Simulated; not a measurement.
# MoSe: magnetic order and moments, part 2 of 4

The task, for MoSe: relax the cell, then find which magnetic order is lowest, then follow the energy without spin against volume.

DFT PBEsol, scalar-relativistic, plane waves, PAW. Earlier steps stand in the parts before.

### 3 Coarse relaxation

input.yaml reads:

```yaml
crystal:
  lattice:
    - [0.0, 2.7087542727, 2.7087542727]
    - [2.7087542727, 0.0, 2.7087542727]
    - [2.7087542727, 2.7087542727, 0.0]
  atoms:
    - { symbol: Mo, position: [0.0, 0.0, 0.0], spin: 0.24 }
    - { symbol: Se, position: [0.25, 0.25, 0.25] }
basis:
  ecutwfc: 420
kpoints:
  mp_grid: { grid: [6, 6, 6] }
hamiltonian:
  xc: pbesol
scf:
  occupations: { method: gaussian, width: 0.1 }
output:
  forces: true
  stress: true
  eigenvalues: true
  populations: true
magnetization:
  spin_polarized: true
relax:
  adjacent_minimum: "off"
  f_tol: 0.05
  max_steps: 80
  cell: { stress_tol: 0.5 }
```

Launch:

```bash
> dft run input.yaml --threads 1 --pin off --max-ram 2560MiB --backend cpu --events-out ev --progress --plain --runs-dir out
```

What it wrote:

```text
Warning: RAYON_NUM_THREADS=1 ignored (pool sized by the plan → 1); use --threads N
Engine: dft, x86_64-unknown-linux-gnu
Pseudopotentials: kind: paw
Pseudopotential: Mo, paw, valence charge 14, recommended cutoff 420 eV (normal), Mo.paw
Pseudopotential: Se, paw, valence charge 16, recommended cutoff 420 eV (normal), Se.paw
Functional definition: PBEsol
  exchange = pbesol_x
  correlation = pbesol_c
Crystal: 2 atoms, lattice volume = 39.750 Å³
Basis set: ecut = 420 eV, 749 PW (Γ), exchange–correlation on 54×54×54 points (8 copies of the dense FFT grid, shifted against one another)
Bands: 20, of which v1, the nominal top of the filled ones, is band 15 counted from 1 (14 counted from 0)
Symmetry: 24 space group operations
Space group: F-43m (ITA 216), of the structure as read, at distance tolerance 3.4e-5 Å
Magnetic group: BNS 216.74 (UNI 1576), of the structure as read, at distance tolerance 3.4e-5 Å
k-points: 16 of 216 (time reversal used)
Non-local potential: Mo, projectors of the file, l = 0: 3, l = 1: 2, l = 2: 2, l = 3: 1
Non-local potential: Se, projectors of the file, l = 0: 2, l = 1: 2, l = 2: 3, l = 3: 1
PAW form: soft (Blöchl's): semilocal exchange-correlation on the pseudo side does not see the compensation charge
PAW frozen core: Mo, regenerated for the run's functional, and the local potential with it (the file was generated under x = pbe(κ = 0.804, μ = 0.2195149727645171), c = pbe(β = 0.06672455060314922))
PAW frozen core: Se, regenerated for the run's functional, and the local potential with it (the file was generated under x = pbe(κ = 0.804, μ = 0.2195149727645171), c = pbe(β = 0.06672455060314922))
PAW one-centre angular grid: Mo, 590 points (default); XC on 64 Gauss nodes
PAW one-centre angular grid: Se, 590 points (default); XC on 64 Gauss nodes
Initial density: superposition of atomic densities (chi_scale 0.1, normalization cell)
Starting moments: Σ|m| = 0.24 μB on 1 of 2 sites
Initial wavefunctions: pseudopotential atomic-orbital guess
Functional: x = pbesol(κ = 0.804, μ = 0.12345679012345678), c = pbesol(β = 0.046)
SCF iter   1: F=—  HF=-10321.197414 eV  |F-HF|=—  |Δ(HF+E_count)|=         —  Δρ=2.85e-2 (↑2.85e-2 ↓2.73e-2)  dr2=1.48e0  dr2_m=5.43e-4  M=0.216 μB ∫|m|=0.221 μB  β_m=0.30  ethr=3.10e-3  ⟨swp⟩=5.6  Hψ=2891  notcnv=0
Mixer restart at iter 1: flushing history
preconditioner: auto → Kerker (q_TF=auto, 2.603 Å⁻¹)  [metal: Δε(μ)=0.019 eV  Ē_g=9.587 eV  σ=0.100 eV  W_gap=0.11  n_scr=14 (ndim 8)  ℏωp=20.4 eV  f_vac=0.000  D(μ)=3.52/eV (n_scr^D=50)]
spin=Collinear: Kerker preconditioning applied to the charge; magnetization (m = ρ↑ − ρ↓) channel mixes plain (no charge-response kernel on spin).
SCF iter   2: F=—  HF=-10320.705512 eV  |F-HF|=—  |Δ(HF+E_count)|=   4.92e-1  Δρ=2.04e-2 (↑2.04e-2 ↓1.96e-2)  dr2=7.29e-1  dr2_m=2.75e-4  M=0.216 μB ∫|m|=0.221 μB  β_m=0.62  ethr=3.10e-3  ⟨swp⟩=2.0  Hψ=1024  notcnv=0  defer=11
SCF iter   3: F=—  HF=-10320.358988 eV  |F-HF|=—  |Δ(HF+E_count)|=   3.47e-1  Δρ=3.89e-3 (↑3.89e-3 ↓3.75e-3)  dr2=1.61e-2  dr2_m=9.95e-6  M=0.218 μB ∫|m|=0.224 μB  β_m=0.70  ethr=2.43e-3  ⟨swp⟩=2.0  Hψ=939  notcnv=0  defer=17
SCF iter   4: F=—  HF=-10320.440185 eV  |F-HF|=—  |Δ(HF+E_count)|=         —  Δρ=3.56e-3 (↑3.56e-3 ↓1.93e-3)  dr2=1.38e-2  dr2_m=5.61e-4  M=0.264 μB ∫|m|=0.271 μB  β_m=0.70  ethr=5.36e-5  ⟨swp⟩=2.8  Hψ=1378  notcnv=0  defer=15
Mixer restart at iter 4: flushing history
SCF iter   5: F=—  HF=-10320.478121 eV  |F-HF|=—  |Δ(HF+E_count)|=   3.79e-2  Δρ=3.10e-3 (↑3.10e-3 ↓1.33e-3)  dr2=1.06e-2  dr2_m=5.50e-4  M=0.296 μB ∫|m|=0.304 μB  β_m=0.80  ethr=4.60e-5  ⟨swp⟩=3.0  Hψ=1113  notcnv=0  defer=15
SCF iter   6: F=—  HF=-10320.498597 eV  |F-HF|=—  |Δ(HF+E_count)|=   2.05e-2  Δρ=1.59e-3 (↑1.59e-3 ↓9.85e-4)  dr2=4.26e-3  dr2_m=5.90e-5  M=0.325 μB ∫|m|=0.335 μB  β_m=0.71  ethr=3.55e-5  ⟨swp⟩=2.4  Hψ=1060  notcnv=0  defer=15
SCF iter   7: F=—  HF=-10320.495443 eV  |F-HF|=—  |Δ(HF+E_count)|=   3.15e-3  Δρ=7.93e-4 (↑7.93e-4 ↓5.83e-4)  dr2=2.76e-4  dr2_m=8.27e-5  M=0.336 μB ∫|m|=0.349 μB  β_m=0.87  ethr=1.42e-5  ⟨swp⟩=2.6  Hψ=1205  notcnv=0  defer=15
SCF iter   8: F=—  HF=-10320.498360 eV  |F-HF|=—  |Δ(HF+E_count)|=   2.92e-3  Δρ=1.71e-4 (↑1.64e-4 ↓1.71e-4)  dr2=5.51e-5  dr2_m=4.73e-7  M=0.329 μB ∫|m|=0.340 μB  β_m=0.94  ethr=9.21e-7  ⟨swp⟩=2.0  Hψ=1262  notcnv=0  defer=15
SCF iter   9: F=—  HF=-10320.498512 eV  |F-HF|=—  |Δ(HF+E_count)|=   1.52e-4  Δρ=1.26e-4 (↑8.10e-5 ↓1.26e-4)  dr2=2.18e-5  dr2_m=5.28e-7  M=0.332 μB ∫|m|=0.343 μB  β_m=0.97  ethr=1.84e-7  ⟨swp⟩=2.0  Hψ=791  notcnv=0  defer=15
SCF iter  10: F=—  HF=-10320.498564 eV  |F-HF|=—  |Δ(HF+E_count)|=   5.22e-5  Δρ=6.04e-5 (↑6.04e-5 ↓5.59e-5)  dr2=1.70e-7  dr2_m=1.20e-6  M=0.336 μB ∫|m|=0.347 μB  β_m=0.98  ethr=7.28e-8  ⟨swp⟩=2.0  Hψ=940  notcnv=0  defer=15
SCF iter  11: F=—  HF=-10320.498564 eV  |F-HF|=—  |Δ(HF+E_count)|=   1.68e-7  Δρ=2.67e-5 (↑2.07e-5 ↓2.67e-5)  dr2=5.03e-8  dr2_m=1.98e-7  M=0.338 μB ∫|m|=0.350 μB  β_m=0.99  ethr=5.66e-10  ⟨swp⟩=2.0  Hψ=1144  notcnv=0  defer=15
SCF iter  12: F=—  HF=-10320.498564 eV  |F-HF|=—  |Δ(HF+E_count)|=   1.65e-7  Δρ=1.24e-5 (↑1.24e-5 ↓9.00e-6)  dr2=1.23e-8  dr2_m=4.07e-8  M=0.339 μB ∫|m|=0.351 μB  β_m=1.00  ethr=1.68e-10  ⟨swp⟩=2.4  Hψ=1151  notcnv=0  defer=15
SCF iter  13: F=—  HF=-10320.498564 eV  |F-HF|=—  |Δ(HF+E_count)|=   1.86e-8  Δρ=1.06e-6 (↑6.82e-7 ↓1.06e-6)  dr2=1.50e-9  dr2_m=2.91e-11  M=0.340 μB ∫|m|=0.352 μB  β_m=1.00  ethr=4.11e-11  ⟨swp⟩=2.2  Hψ=1138  notcnv=0  defer=15
SCF iter  14: F=-10320.498564 eV  HF=-10320.498564 eV  |F-HF|=3.47e-10  |Δ(HF+E_count)|=   4.33e-9  Δρ=4.16e-7 (↑3.68e-7 ↓4.16e-7)  dr2=4.21e-10  dr2_m=3.67e-13  M=0.340 μB ∫|m|=0.352 μB  ethr=4.98e-12  ⟨swp⟩=3.4  Hψ=2065  notcnv=0
SCF 1 converged in 14 iterations: F = -10320.498564 eV  dr2 = 4.21e-10
relax step   1: F+E_penalty+E_count = -10320.49856444 eV  Δ(F+E_penalty+E_count) = +0.000e0 eV  max|allowed force component| = 1.203e-16 eV/Å  Δτ_max = 0.0000 Å  P = +13.256 GPa  Ω = 39.750 Å³  (14 SCF iters, dr2 threshold 1.00e-7 eV, accepted)
Crystal: 2 atoms, lattice volume = 44.064 Å³
Basis set: ecut = 420 eV, 869 PW (Γ), exchange–correlation on 54×54×54 points (8 copies of the dense FFT grid, shifted against one another)
Initial density: handed on by an earlier stage of this run
Starting moments: Σ|m| = 0.24 μB on 1 of 2 sites; this step starts from the density that it was given
Initial wavefunctions: those handed on with the density
iter 1 solved again at ethr=5.03e-5 eV; its pass at ethr=3.10e-3 eV (dr2=1.51e-2 eV) is discarded
SCF iter   1: F=—  HF=-10320.623539 eV  |F-HF|=—  |Δ(HF+E_count)|=         —  Δρ=5.37e-3 (↑5.37e-3 ↓3.52e-3)  dr2=1.53e-2  dr2_m=5.45e-3  M=0.474 μB ∫|m|=0.493 μB  β_m=0.30  ethr=5.03e-5  ⟨swp⟩=2.0  Hψ=3950  notcnv=0
preconditioner: auto → Kerker (q_TF=auto, 2.559 Å⁻¹)  [metal: Δε(μ)=0.069 eV  Ē_g=8.563 eV  σ=0.100 eV  W_gap=0.34  n_scr=14 (ndim 8)  ℏωp=19.4 eV  f_vac=0.018  D(μ)=2.95/eV (n_scr^D=26)]
spin=Collinear: Kerker preconditioning applied to the charge; magnetization (m = ρ↑ − ρ↓) channel mixes plain (no charge-response kernel on spin).
SCF iter   2: F=—  HF=-10320.625648 eV  |F-HF|=—  |Δ(HF+E_count)|=   2.11e-3  Δρ=4.18e-3 (↑4.18e-3 ↓3.62e-3)  dr2=5.51e-3  dr2_m=4.98e-3  M=0.509 μB ∫|m|=0.529 μB  β_m=0.65  ethr=5.03e-5  ⟨swp⟩=1.0  Hψ=640  notcnv=0
SCF iter   3: F=—  HF=-10320.643314 eV  |F-HF|=—  |Δ(HF+E_count)|=         —  Δρ=4.32e-3 (↑3.07e-3 ↓4.32e-3)  dr2=2.49e-3  dr2_m=5.36e-3  M=0.644 μB ∫|m|=0.670 μB  β_m=0.65  ethr=1.84e-5  ⟨swp⟩=2.6  Hψ=970  notcnv=0
Mixer restart at iter 3: flushing history
SCF iter   4: F=—  HF=-10320.646936 eV  |F-HF|=—  |Δ(HF+E_count)|=   3.62e-3  Δρ=4.04e-3 (↑3.30e-3 ↓4.04e-3)  dr2=1.09e-3  dr2_m=5.37e-3  M=0.727 μB ∫|m|=0.757 μB  β_m=0.44  ethr=8.30e-6  ⟨swp⟩=2.5  Hψ=1009  notcnv=0
SCF iter   5: F=—  HF=-10320.648549 eV  |F-HF|=—  |Δ(HF+E_count)|=   1.61e-3  Δρ=2.62e-3 (↑2.35e-3 ↓2.62e-3)  dr2=2.78e-4  dr2_m=2.47e-3  M=0.813 μB ∫|m|=0.851 μB  β_m=0.41  ethr=3.65e-6  ⟨swp⟩=2.0  Hψ=1098  notcnv=0
SCF iter   6: F=—  HF=-10320.648756 eV  |F-HF|=—  |Δ(HF+E_count)|=   2.07e-4  Δρ=5.83e-4 (↑4.92e-4 ↓5.83e-4)  dr2=6.34e-5  dr2_m=1.08e-4  M=0.867 μB ∫|m|=0.912 μB  β_m=0.73  ethr=9.26e-7  ⟨swp⟩=2.1  Hψ=1132  notcnv=0
SCF iter   7: F=—  HF=-10320.648844 eV  |F-HF|=—  |Δ(HF+E_count)|=   8.78e-5  Δρ=3.26e-4 (↑3.26e-4 ↓2.70e-4)  dr2=8.35e-6  dr2_m=3.46e-5  M=0.885 μB ∫|m|=0.933 μB  β_m=0.85  ethr=2.11e-7  ⟨swp⟩=2.0  Hψ=1137  notcnv=0
SCF iter   8: F=—  HF=-10320.648846 eV  |F-HF|=—  |Δ(HF+E_count)|=   2.58e-6  Δρ=1.26e-4 (↑1.26e-4 ↓1.26e-4)  dr2=2.42e-6  dr2_m=6.06e-6  M=0.883 μB ∫|m|=0.931 μB  β_m=0.92  ethr=2.78e-8  ⟨swp⟩=2.0  Hψ=1035  notcnv=0
SCF iter   9: F=—  HF=-10320.648846 eV  |F-HF|=—  |Δ(HF+E_count)|=   3.03e-7  Δρ=1.14e-4 (↑1.14e-4 ↓1.10e-4)  dr2=1.82e-7  dr2_m=5.01e-6  M=0.879 μB ∫|m|=0.926 μB  β_m=0.94  ethr=8.05e-9  ⟨swp⟩=2.0  Hψ=1128  notcnv=0
SCF iter  10: F=—  HF=-10320.648846 eV  |F-HF|=—  |Δ(HF+E_count)|=   2.83e-7  Δρ=4.61e-5 (↑4.61e-5 ↓4.49e-5)  dr2=3.53e-8  dr2_m=8.32e-7  M=0.880 μB ∫|m|=0.927 μB  β_m=0.97  ethr=6.07e-10  ⟨swp⟩=2.0  Hψ=1128  notcnv=0
iter 11 did not close the SCF: its close was put off for a magnetic moment that had not settled (scf_convergence_deferred on its scf_iter line)
SCF iter  11: F=-10320.648846 eV  HF=-10320.648846 eV  |F-HF|=1.41e-8  |Δ(HF+E_count)|=   5.38e-8  Δρ=7.20e-6 (↑6.89e-6 ↓7.20e-6)  dr2=1.73e-9  dr2_m=1.98e-8  M=0.880 μB ∫|m|=0.928 μB  β_m=0.98  ethr=1.18e-10  ⟨swp⟩=2.9  Hψ=2508  notcnv=0
SCF iter  12: F=-10320.648846 eV  HF=-10320.648846 eV  |F-HF|=3.38e-10  |Δ(HF+E_count)|=   3.82e-8  Δρ=5.42e-7 (↑5.42e-7 ↓2.79e-7)  dr2=5.50e-10  dr2_m=1.47e-11  M=0.881 μB ∫|m|=0.928 μB  ethr=5.77e-12  ⟨swp⟩=1.2  Hψ=2097  notcnv=0
SCF 2 converged in 12 iterations: F = -10320.648846 eV  dr2 = 5.50e-10
relax step   2: F+E_penalty+E_count = -10320.64884570 eV  Δ(F+E_penalty+E_count) = -1.503e-1 eV  max|allowed force component| = 7.055e-17 eV/Å  Δτ_max = 0.0000 Å  P = -0.718 GPa  Ω = 44.064 Å³  energy of the carried Pulay correction = -5.785e-4 eV  (12 SCF iters, dr2 threshold 2.00e-7 eV, accepted)
Crystal: 2 atoms, lattice volume = 43.820 Å³
iter 1 solved again at ethr=3.37e-7 eV; its pass at ethr=3.10e-3 eV (dr2=1.01e-4 eV) is discarded
SCF iter   1: F=—  HF=-10320.649439 eV  |F-HF|=—  |Δ(HF+E_count)|=         —  Δρ=3.83e-4 (↑3.83e-4 ↓1.76e-4)  dr2=9.91e-5  dr2_m=2.02e-5  M=0.872 μB ∫|m|=0.918 μB  β_m=0.65  ethr=3.37e-7  ⟨swp⟩=2.2  Hψ=3571  notcnv=0
preconditioner: auto → none  [metal: Δε(μ)=0.088 eV  Ē_g=8.660 eV  σ=0.100 eV  W_gap=0.45  n_scr=8 (ndim 8)  ℏωp=19.4 eV  f_vac=0.012  D(μ)=1.81/eV (n_scr^D=14)]
SCF iter   2: F=—  HF=-10320.649368 eV  |F-HF|=—  |Δ(HF+E_count)|=   7.15e-5  Δρ=2.00e-4 (↑1.25e-4 ↓2.00e-4)  dr2=6.39e-5  dr2_m=1.35e-6  M=0.872 μB ∫|m|=0.919 μB  β_m=0.36  ethr=3.30e-7  ⟨swp⟩=3.1  Hψ=1145  notcnv=0
SCF iter   3: F=—  HF=-10320.649408 eV  |F-HF|=—  |Δ(HF+E_count)|=   3.97e-5  Δρ=1.18e-4 (↑8.56e-5 ↓1.18e-4)  dr2=3.30e-6  dr2_m=3.30e-6  M=0.872 μB ∫|m|=0.918 μB  β_m=0.68  ethr=2.13e-7  ⟨swp⟩=2.5  Hψ=986  notcnv=0
SCF iter   4: F=—  HF=-10320.649483 eV  |F-HF|=—  |Δ(HF+E_count)|=   7.58e-5  Δρ=5.84e-5 (↑2.42e-5 ↓5.84e-5)  dr2=2.39e-6  dr2_m=4.74e-7  M=0.870 μB ∫|m|=0.916 μB  β_m=0.84  ethr=1.10e-8  ⟨swp⟩=2.1  Hψ=1133  notcnv=0
SCF iter   5: F=—  HF=-10320.649498 eV  |F-HF|=—  |Δ(HF+E_count)|=   1.48e-5  Δρ=2.34e-5 (↑1.59e-5 ↓2.34e-5)  dr2=6.95e-8  dr2_m=1.44e-7  M=0.868 μB ∫|m|=0.915 μB  β_m=0.81  ethr=7.97e-9  ⟨swp⟩=2.0  Hψ=1101  notcnv=0
SCF iter   6: F=—  HF=-10320.649496 eV  |F-HF|=—  |Δ(HF+E_count)|=   1.66e-6  Δρ=1.64e-5 (↑1.64e-5 ↓7.89e-6)  dr2=4.16e-7  dr2_m=1.41e-8  M=0.867 μB ∫|m|=0.914 μB  β_m=0.82  ethr=2.32e-10  ⟨swp⟩=3.1  Hψ=1287  notcnv=0
SCF iter   7: F=—  HF=-10320.649498 eV  |F-HF|=—  |Δ(HF+E_count)|=   1.28e-6  Δρ=8.05e-6 (↑8.05e-6 ↓3.78e-6)  dr2=9.65e-8  dr2_m=3.77e-9  M=0.868 μB ∫|m|=0.914 μB  β_m=0.91  ethr=2.32e-10  ⟨swp⟩=2.3  Hψ=1142  notcnv=0
SCF iter   8: F=-10320.649498 eV  HF=-10320.649498 eV  |F-HF|=5.02e-8  |Δ(HF+E_count)|=   3.76e-7  Δρ=4.40e-6 (↑4.08e-6 ↓4.40e-6)  dr2=5.74e-8  dr2_m=1.03e-10  M=0.868 μB ∫|m|=0.914 μB  ethr=2.32e-10  ⟨swp⟩=2.9  Hψ=2615  notcnv=0
SCF 3 converged in 8 iterations: F = -10320.649498 eV  dr2 = 5.74e-8
relax step   3: F+E_penalty+E_count = -10320.64949799 eV  Δ(F+E_penalty+E_count) = -6.523e-4 eV  max|allowed force component| = 1.313e-16 eV/Å  Δτ_max = 0.0000 Å  P = -0.094 GPa  Ω = 43.820 Å³  energy of the carried Pulay correction = -5.474e-4 eV  (8 SCF iters, dr2 threshold 2.00e-7 eV, accepted)
Initial wavefunctions: pseudopotential atomic-orbital guess (no wavefunctions were taken with the density)
iter 1 solved again at ethr=1.34e-7 eV; its pass at ethr=3.10e-3 eV (dr2=4.02e-5 eV) is discarded
SCF iter   1: F=—  HF=-10320.648765 eV  |F-HF|=—  |Δ(HF+E_count)|=         —  Δρ=4.77e-4 (↑4.77e-4 ↓4.77e-4)  dr2=9.10e-6  dr2_m=2.23e-7  M=0.868 μB ∫|m|=0.914 μB  β_m=0.65  ethr=1.34e-7  ⟨swp⟩=3.0  Hψ=4564  notcnv=0
preconditioner: auto → none  [metal: Δε(μ)=0.095 eV  Ē_g=8.657 eV  σ=0.100 eV  W_gap=0.48  n_scr=8 (ndim 8)  ℏωp=19.4 eV  f_vac=0.012  D(μ)=1.79/eV (n_scr^D=14)]
SCF iter   2: F=—  HF=-10320.649885 eV  |F-HF|=—  |Δ(HF+E_count)|=   1.12e-3  Δρ=1.67e-4 (↑1.67e-4 ↓1.67e-4)  dr2=1.28e-6  dr2_m=2.89e-8  M=0.868 μB ∫|m|=0.914 μB  β_m=0.60  ethr=3.03e-8  ⟨swp⟩=2.1  Hψ=821  notcnv=0
SCF iter   3: F=—  HF=-10320.650022 eV  |F-HF|=—  |Δ(HF+E_count)|=   1.37e-4  Δρ=2.80e-5 (↑2.80e-5 ↓2.79e-5)  dr2=5.26e-8  dr2_m=1.75e-9  M=0.868 μB ∫|m|=0.914 μB  β_m=0.61  ethr=4.26e-9  ⟨swp⟩=2.3  Hψ=898  notcnv=0
SCF iter   4: F=—  HF=-10320.650030 eV  |F-HF|=—  |Δ(HF+E_count)|=   7.89e-6  Δρ=2.72e-6 (↑1.90e-6 ↓2.72e-6)  dr2=1.28e-8  dr2_m=3.80e-10  M=0.868 μB ∫|m|=0.914 μB  β_m=0.59  ethr=1.75e-10  ⟨swp⟩=2.3  Hψ=1142  notcnv=0
SCF iter   5: F=—  HF=-10320.650030 eV  |F-HF|=—  |Δ(HF+E_count)|=   2.10e-8  Δρ=1.71e-6 (↑1.00e-6 ↓1.71e-6)  dr2=1.32e-9  dr2_m=5.34e-10  M=0.868 μB ∫|m|=0.914 μB  β_m=0.76  ethr=4.27e-11  ⟨swp⟩=2.2  Hψ=897  notcnv=0
SCF iter   6: F=—  HF=-10320.650030 eV  |F-HF|=—  |Δ(HF+E_count)|=   1.07e-8  Δρ=1.00e-6 (↑6.51e-7 ↓1.00e-6)  dr2=2.20e-10  dr2_m=2.50e-10  M=0.868 μB ∫|m|=0.914 μB  β_m=0.88  ethr=4.39e-12  ⟨swp⟩=2.0  Hψ=932  notcnv=0
SCF iter   7: F=-10320.650030 eV  HF=-10320.650030 eV  |F-HF|=4.73e-11  |Δ(HF+E_count)|=   1.88e-9  Δρ=1.90e-7 (↑1.90e-7 ↓1.42e-7)  dr2=2.42e-11  dr2_m=4.71e-12  M=0.868 μB ∫|m|=0.914 μB  ethr=1.00e-12  ⟨swp⟩=2.0  Hψ=2099  notcnv=0
SCF 4 converged in 7 iterations: F = -10320.650030 eV  dr2 = 2.42e-11
relax step   4: F+E_penalty+E_count = -10320.65002969 eV  Δ(F+E_penalty+E_count) = -5.317e-4 eV  max|allowed force component| = 1.139e-16 eV/Å  Δτ_max = 0.0000 Å  P = -0.093 GPa  Ω = 43.820 Å³  stress off target by 9.26e-2 GPa  SCF on the basis re-selected at this cell (its energy is not comparable with the rows above)  (7 SCF iters)
basis re-selected at this cell: Δ(F+E_penalty+E_count) = -5.317e-4 eV, ΔP = +0.001 GPa vs the last step (what re-selecting the basis moved, of the pressure what is left beyond the Pulay correction that the steps carried, after the strain that the cell walked since its last selection, with what the two solves' SCF thresholds leave and, on support functions, any second-order correction that the steps lacked; it is no measure of the basis error at this ecutwfc). This SCF's stress stands 9.26e-2 GPa from its target on what of the cell is left free (relax.cell.stress_tol is 5.00e-1 GPa) and its largest allowed force component is 1.14e-16 eV/Å (relax.f_tol is 5.00e-2 eV/Å): within both
SCF converged after 7 iterations
Magnetization: 0.8677 μB (15.4339 up, 14.5661 down)
Absolute magnetization: 0.9123 μB (∫|ρ↑−ρ↓|, with the PAW one-centre terms)
Spin contamination: 0.0133 ħ² per cell (⟨S²⟩ above its minimum at these occupations)
Per-site moments (μB) at R_I (Å): [(0.6021291704500965, 0.9996216448022559), (-0.007723299136462294, 0.9996216448022559)]
Free energy (F): -10320.650030 eV
Harris-Foulkes:  -10320.650030 eV  (|F-HF|=4.73e-11)
Internal energy: -10320.641084 eV  (E = F + TS)
E sigma→0 (E₀):  -10320.645557 eV
Entropy (-TS):   -0.008945 eV (-4.473 meV/atom)
Fermi energy:    12.158603 eV
--- Per-component energies (eV) ---
  E_band       = -513.776611
  E_kinetic    = 562.378762
  E_local      = -3650.884912  (includes V_loc(G=0)·N_el)
  E_nonlocal   = -443.298389
  E_hartree    = 1637.023719
  E_xc         = -284.744287
  E_vxc        = -325.361788  (∫ρ·V_xc dr)
  E_paw        = -5014.040790  (= ΣΔE_a)
  E_vpaw       = 69.342609  (= ΣTr[D̂ρ^β])
  E_aug_tail   = -0.000559  (compensation charges beyond the density's cutoff)
  E_ewald      = -3128.292378
  E_core_change = 1.217750  (= ΣΔE_core)
  E_smearing   = -0.008945  (= −TS)
  E_closure    = -0.000000  (closes the sum)
  Σ components = -10320.650030   (vs F -10320.650030, Δ=0.00e0)
--- Forces (eV/Å), atoms counted from 1 ---
  atom   1  Mo     0.00000000    -0.00000000    -0.00000000
  atom   2  Se    -0.00000000     0.00000000     0.00000000
  max |Σ_I F_I| component: 1.42e-16 eV/Å
--- Stress (GPa, compression-positive) ---
       -0.092631       0.000000       0.000000
        0.000000      -0.092631      -0.000000
        0.000000      -0.000000      -0.092631
  P = ⅓ Tr σ = -0.0926 GPa (-0.926 kbar)
--- Band table (eV; the first three rows and the last of 32) ---
  k-point 0 ↑: bands = ["-48.7610", "-36.5591", "-36.5591", "-36.5591", "-36.5449", "-36.5449", "-22.9580", "-22.9580", "-22.9580", "-2.7315", "7.0744", "7.0744", "7.0744", "11.2674", "11.2674", "13.3692", "16.4840", "16.4840", "16.4840", "19.8179"]
  k-point 1 ↑: bands = ["-48.7603", "-36.5589", "-36.5589", "-36.5582", "-36.5449", "-36.5449", "-22.9763", "-22.9608", "-22.9608", "-2.5611", "6.7739", "7.1923", "7.1923", "11.1944", "11.1944", "14.0956", "15.5504", "16.2171", "16.2171", "18.9057"]
  k-point 2 ↑: bands = ["-48.7589", "-36.5586", "-36.5586", "-36.5564", "-36.5449", "-36.5449", "-23.0127", "-22.9662", "-22.9662", "-2.2109", "6.4528", "7.3925", "7.3925", "11.3282", "11.3282", "12.9180", "15.1711", "15.1711", "15.8874", "18.9872"]
  k-point 15 ↓: bands = ["-48.2863", "-36.5603", "-36.5600", "-36.5571", "-36.5489", "-36.5485", "-22.5087", "-22.4739", "-22.4668", "-1.7756", "6.5229", "7.7154", "8.3851", "10.6016", "11.7659", "12.7597", "13.3354", "14.3969", "18.9872", "20.2515"]
--- Relaxed structure (3 steps of the walk, 3 accepted, 1 SCFs on fresh bases) ---
  F+E_penalty+E_count = -10320.65002969 eV   max|allowed force component| = 1.139e-16 eV/Å   (the final SCF, on the basis selected at the relaxed cell)
  cell:  # Å, volume = 43.8201 Å³
    - [1.2738430082238969e-34, 2.7982149125544673, 2.7982149125544673]
    - [2.7982149125544673, -2.1973791891862235e-34, 2.7982149125544673]
    - [2.7982149125544673, 2.7982149125544673, -7.292751222081813e-34]
  atoms:
    - { symbol: Mo, position: [-7.628459904950285e-35, -3.6290731586656696e-35, 1.5479107962471937e-34] }
    - { symbol: Se, position: [0.25, 0.25, 0.25] }
--- Löwdin populations: 2 sites ---
  site symbol       q [e]    m [muB]
     0     Mo     13.9759     0.8902
     1     Se     15.8715    -0.0368
  spilling = 0.005087 (of n_electrons = 30.000000)
```

Run time: 43 s. Hardware: 1 thread of Intel Xeon at 2.50GHz (Skylake/Cascade Lake), shared host; peak memory 0.37 GiB.

The steps of the relaxation:

```
step  E - E(step 1) (eV/cell)  largest force component (eV/Å)  pressure (GPa)  volume (Å³)
   1                   0.0000                          0.0000           13.26        39.75
   2                  -0.1503                          0.0000           -0.72        44.06
   3                  -0.1509                          0.0000           -0.09        43.82
   4                  -0.1515                          0.0000           -0.09        43.82
```

Step 1 is the start. Step 4 repeats the geometry before it on a plane-wave basis chosen anew for that cell, so its energy need not be comparable with the rows above.

Lengths and angles in the start's conventional setting:

|  | before | after | change |
| --- | --- | --- | --- |
| a (Å) | 5.418 | 5.596 | +3.3 % |
| b (Å) | 5.418 | 5.596 | +3.3 % |
| c (Å) | 5.418 | 5.596 | +3.3 % |
| volume (Å³/atom) | 19.88 | 21.91 | +10.2 % |
| shortest distance (Å) | 2.346 | 2.423 | +3.3 % |
| space group (0.01 Å) | F-43m | F-43m | same |

The run keeps the 24 symmetry operations of the start, so it could not have lowered the symmetry.

By site:

```csv
atom,moment in the atom's sphere (μB),Löwdin electrons
Mo1,0.60,13.98
Se2,-0.01,15.87
```

The Löwdin counts miss 0.15 of the 30 electrons, which the atomic orbitals do not span, so they are no charges.

(Continued in part 3 of 4.)
